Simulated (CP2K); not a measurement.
**SiHClOF (SMILES O[Si](F)Cl) at PM3**

Aim: the energy change on altering one bond length of SiHClOF at PM3, from 2 runs. 

The results are computed with CP2K 2026.2.

1 further run of the same task is left out (set aside as unsound or not needed).

**1. The structure to begin with**

SiHClOF has 5 atoms, charge 0, and is taken as a doublet. SMILES: `O[Si](F)Cl`. The shape is that of a PBE0-D4/def2-TZVP optimisation. This is one conformer, not always the lowest.

Bond lengths: O1–Si2 1.630 Å, Si2–F3 1.596 Å, Si2–Cl4 2.040 Å, O1–H5 0.960 Å. Angles: O1–Si2–F3 109.7°, O1–Si2–Cl4 106.8°, F3–Si2–Cl4 108.8°, Si2–O1–H5 117.9°.

**2. Energy and forces at PM3**

Contents of molecule.xyz:

```xyz
5

O     -0.003500     1.141300    -0.013500
Si     0.078300    -0.426700     0.425700
F      0.979500    -1.232100    -0.616800
Cl    -1.825100    -1.157700     0.353200
H      0.820600     1.601600    -0.189800
```

Contents of job.inp:

```
&GLOBAL
    PROJECT_NAME job
    RUN_TYPE ENERGY_FORCE
    PRINT_LEVEL MEDIUM
&END GLOBAL

&FORCE_EVAL
    METHOD QUICKSTEP
    &DFT
        MULTIPLICITY 2
        UNRESTRICTED_KOHN_SHAM T
        &QS
            METHOD PM3
            EPS_DEFAULT 1.0E-10
            &SE
                &COULOMB
                    CUTOFF [angstrom] 50
                    RC_RANGE [angstrom] 0
                &END COULOMB
                &EXCHANGE
                    CUTOFF [angstrom] 50
                    RC_RANGE [angstrom] 0
                &END EXCHANGE
            &END SE
        &END QS
        ! cluster boundary conditions
        &POISSON
            PERIODIC NONE
            POISSON_SOLVER ANALYTIC
        &END POISSON
        ! SCF settings
        &SCF
            SCF_GUESS ATOMIC
            EPS_SCF 1.0E-06
            MAX_SCF 80
            ADDED_MOS 8
            &DIAGONALIZATION
                ALGORITHM STANDARD
            &END DIAGONALIZATION
            &MIXING
                METHOD DIRECT_P_MIXING
                ALPHA 0.4
            &END MIXING
        &END SCF
        &PRINT
            &MOMENTS
                PERIODIC F
                REFERENCE COM
                MAX_MOMENT 1
            &END MOMENTS
            &MO ON
                ENERGIES T
                OCCUPATION_NUMBERS T
                NDIGITS 6
                &EACH
                    QS_SCF 0
                &END EACH
                ADD_LAST NUMERIC
            &END MO
            &HIRSHFELD OFF
            &END HIRSHFELD
        &END PRINT
    &END DFT
    ! structure
    &SUBSYS
        ! vacuum box
        &CELL
            ABC 14.8 14.8 13
            PERIODIC NONE
        &END CELL
        &TOPOLOGY
            COORD_FILE_NAME molecule.xyz
            COORD_FILE_FORMAT XYZ
            &CENTER_COORDINATES
            &END CENTER_COORDINATES
        &END TOPOLOGY
    &END SUBSYS
    &PRINT
        &FORCES ON
        &END FORCES
    &END PRINT
&END FORCE_EVAL
```

Run with:

```bash
OMP_NUM_THREADS=1 cp2k.psmp -i job.inp > job.out 2>&1
```

The log of the run:

```text
CP2K| version string:                                       CP2K version 2026.2
[...]
 GLOBAL| Method name                                                        CP2K
[...]
 GLOBAL| Run type                                                   ENERGY_FORCE
[...]
 *** WARNING in qs_environment.F:2191 :: More ADDED_MOs requested for beta ***
 *** spin than available.                                                  ***
 *** WARNING in qs_environment.F:2210 :: More added MOs requested than     ***
 *** available. The full set of unoccupied MOs will be used. Use           ***
 *** 'ADDED_MOS -1' to always use all available MOs and to get rid of this ***
[...]
                             - Atoms:                                          5
[...]
                             - Spherical basis functions:                     17
[...]
 Number of electrons:                                                         13
[...]
     1 P_Mix/Diag. 0.40E+00    0.0     0.39412944       -38.6228825502 -3.86E+01
[...]
    17 DIIS/Diag.  0.44E-06    0.0     0.00000085       -41.9958692305 -2.70E-11
  *** SCF run converged in    17 steps ***
  Core-core repulsion energy [eV]:                           1226.97185884137730
  Core Hamiltonian energy [eV]:                             -1893.84778451339002
  Two-electron integral energy [eV]:                         -951.77958469667624
  Electronic energy [eV]:                                   -2369.73757686172848
  Total energy [eV]:                                        -1142.76571802035073
  Atomic reference energy [eV]:                              1134.53444539242628
  Heat of formation [kcal/mol]:                              -189.81767119287247
[...]
 SE_DIPOLE| Moment [Debye]         -2.79158000      -1.30192922      -0.55871780
 SE_DIPOLE| Derivative [a.u.]       0.00000000       0.00000000       0.00000000
 ENERGY| Total FORCE_EVAL ( QS ) energy [hartree]            -41.995869230484644
 FORCES| Atomic forces [hartree/bohr]
 FORCES|   Atom     x               y               z               |f|
 FORCES|      1  1.68206750E-02  2.69216295E-02 -7.60046068E-03   3.26416336E-02
 FORCES|      2  2.86775157E-03 -2.87304122E-02 -3.16863140E-03   2.90465283E-02
 FORCES|      3 -6.42628104E-03  5.97429399E-03  8.38829137E-03   1.21388924E-02
 FORCES|      4  1.11990278E-03 -5.55977916E-04  7.05175188E-04   1.43546708E-03
 FORCES|      5 -1.43820483E-02 -3.60953341E-03  1.67562552E-03   1.49224584E-02
 FORCES| Sum    -5.55111512E-17  0.00000000E+00  4.16333634E-17
 FORCES| Total atomic force                                       6.93889390E-17
[...]
```

Run time: 0.22 s. Hardware: 1 thread of Arm Neoverse V2, shared host.

**3. The distorted shape at the same level**

Contents of molecule.xyz:

```xyz
5

O      0.078939     1.187346    -0.031136
Si     0.160739    -0.380654     0.408064
F      1.061939    -1.186054    -0.634436
Cl    -1.742661    -1.111654     0.335564
H      0.820600     1.601600    -0.189800
```

Contents of molecule.inp:

```
&GLOBAL
    PROJECT_NAME molecule
    RUN_TYPE ENERGY_FORCE
    PRINT_LEVEL MEDIUM
&END GLOBAL

&FORCE_EVAL
    METHOD QS
    &DFT
        MULTIPLICITY 2
        UNRESTRICTED_KOHN_SHAM T
        &QS
            METHOD PM3
            EPS_DEFAULT 1.0E-10
            &SE
                &COULOMB
                    CUTOFF [angstrom] 50
                    RC_RANGE [angstrom] 0
                &END COULOMB
                &EXCHANGE
                    CUTOFF [angstrom] 50
                    RC_RANGE [angstrom] 0
                &END EXCHANGE
            &END SE
        &END QS
        &POISSON
            PERIODIC NONE
            POISSON_SOLVER ANALYTIC
        &END POISSON
        &SCF
            SCF_GUESS ATOMIC
            EPS_SCF 1.0E-06
            MAX_SCF 80
            ADDED_MOS 8
            &DIAGONALIZATION
                ALGORITHM STANDARD
            &END DIAGONALIZATION
            &MIXING
                METHOD DIRECT_P_MIXING
                ALPHA 0.4
            &END MIXING
        &END SCF
        &PRINT
            &MOMENTS
                PERIODIC F
                REFERENCE COM
                MAX_MOMENT 1
            &END MOMENTS
            &MO ON
                ENERGIES T
                OCCUPATION_NUMBERS T
                NDIGITS 6
                &EACH
                    QS_SCF 0
                &END EACH
                ADD_LAST NUMERIC
            &END MO
            &HIRSHFELD OFF
            &END HIRSHFELD
        &END PRINT
    &END DFT
    &SUBSYS
        &CELL
            ABC 14.8 14.8 13
            PERIODIC NONE
        &END CELL
        &TOPOLOGY
            COORD_FILE_NAME molecule.xyz
            COORD_FILE_FORMAT XYZ
            &CENTER_COORDINATES
            &END CENTER_COORDINATES
        &END TOPOLOGY
    &END SUBSYS
    &PRINT
        &FORCES ON
        &END FORCES
    &END PRINT
&END FORCE_EVAL
```

Run with:

```bash
OMP_NUM_THREADS=1 cp2k.psmp molecule.inp > molecule.out
```

The log of the run:

```text
CP2K| version string:                                       CP2K version 2026.2
[...]
 GLOBAL| Method name                                                        CP2K
[...]
 GLOBAL| Run type                                                   ENERGY_FORCE
[...]
 *** WARNING in qs_environment.F:2191 :: More ADDED_MOs requested for beta ***
 *** spin than available.                                                  ***
 *** WARNING in qs_environment.F:2210 :: More added MOs requested than     ***
 *** available. The full set of unoccupied MOs will be used. Use           ***
 *** 'ADDED_MOS -1' to always use all available MOs and to get rid of this ***
[...]
                             - Atoms:                                          5
[...]
                             - Spherical basis functions:                     17
[...]
 Number of electrons:                                                         13
[...]
     1 P_Mix/Diag. 0.40E+00    0.0     0.39353312       -38.5554314810 -3.86E+01
[...]
    17 DIIS/Diag.  0.14E-06    0.0     0.00000030       -41.9885935357 -7.90E-12
  *** SCF run converged in    17 steps ***
  Core-core repulsion energy [eV]:                           1233.46978373108163
  Core Hamiltonian energy [eV]:                             -1895.19778600712812
  Two-electron integral energy [eV]:                         -961.67946803900236
  Electronic energy [eV]:                                   -2376.03752002662941
  Total energy [eV]:                                        -1142.56773629554755
  Atomic reference energy [eV]:                              1134.53444539242628
  Heat of formation [kcal/mol]:                              -185.25210379647672
[...]
 SE_DIPOLE| Moment [Debye]         -2.72778132      -1.26885445      -0.57351548
 SE_DIPOLE| Derivative [a.u.]       0.00000000       0.00000000       0.00000000
 ENERGY| Total FORCE_EVAL ( QS ) energy [hartree]            -41.988593535652996
 FORCES| Atomic forces [hartree/bohr]
 FORCES|   Atom     x               y               z               |f|
 FORCES|      1 -8.05491604E-02 -2.99836096E-02  1.37369546E-02   8.70395773E-02
 FORCES|      2  1.16436616E-03 -3.10888765E-02 -2.45696399E-03   3.12075417E-02
 FORCES|      3 -6.51137957E-03  6.12161280E-03  8.41527082E-03   1.22755444E-02
 FORCES|      4  1.19725883E-03 -6.76199667E-04  7.89562482E-04   1.58558620E-03
 FORCES|      5  8.46989150E-02  5.56270730E-02 -2.04848239E-02   1.03382327E-01
 FORCES| Sum     1.66533454E-16  2.77555756E-17  5.55111512E-17
 FORCES| Total atomic force                                       1.77722399E-16
[...]
```

Wall time 0.22 s (1 thread of Arm Neoverse V2, shared host).

**4. What came out**

At PM3:

| quantity | value |
| --- | --- |
| first shape: total energy | -41.99587 Eh |
| first shape: dipole moment | 3.13 D |
| first shape: HOMO energy (highest over α and β) | -7.90 eV |
| first shape: LUMO energy (lowest over α and β) | -1.76 eV |
| first shape: heat of formation at this unrelaxed shape | -189.8 kcal/mol |
| first shape: largest force on an atom | 1.679 eV/Å |
| distorted shape: total energy | -41.98859 Eh |
| distorted shape: dipole moment | 3.06 D |
| distorted shape: HOMO energy (highest over α and β) | -7.91 eV |
| distorted shape: LUMO energy (lowest over α and β) | -1.77 eV |
| distorted shape: heat of formation at this unrelaxed shape | -185.3 kcal/mol |
| distorted shape: largest force on an atom | 5.316 eV/Å |
| energy change with the O1–H5 bond shortened from 0.960 to 0.864 Å | 0.198 eV |

With the O1–H5 bond shortened from 0.960 to 0.864 Å the energy rises by 0.20 eV (4.6 kcal/mol). The first shape isn't relaxed at this level, so the change isn't measured from a minimum. The largest force (first shape) is 1.68 eV/Å: the shape isn't a stationary point for this species at this level.
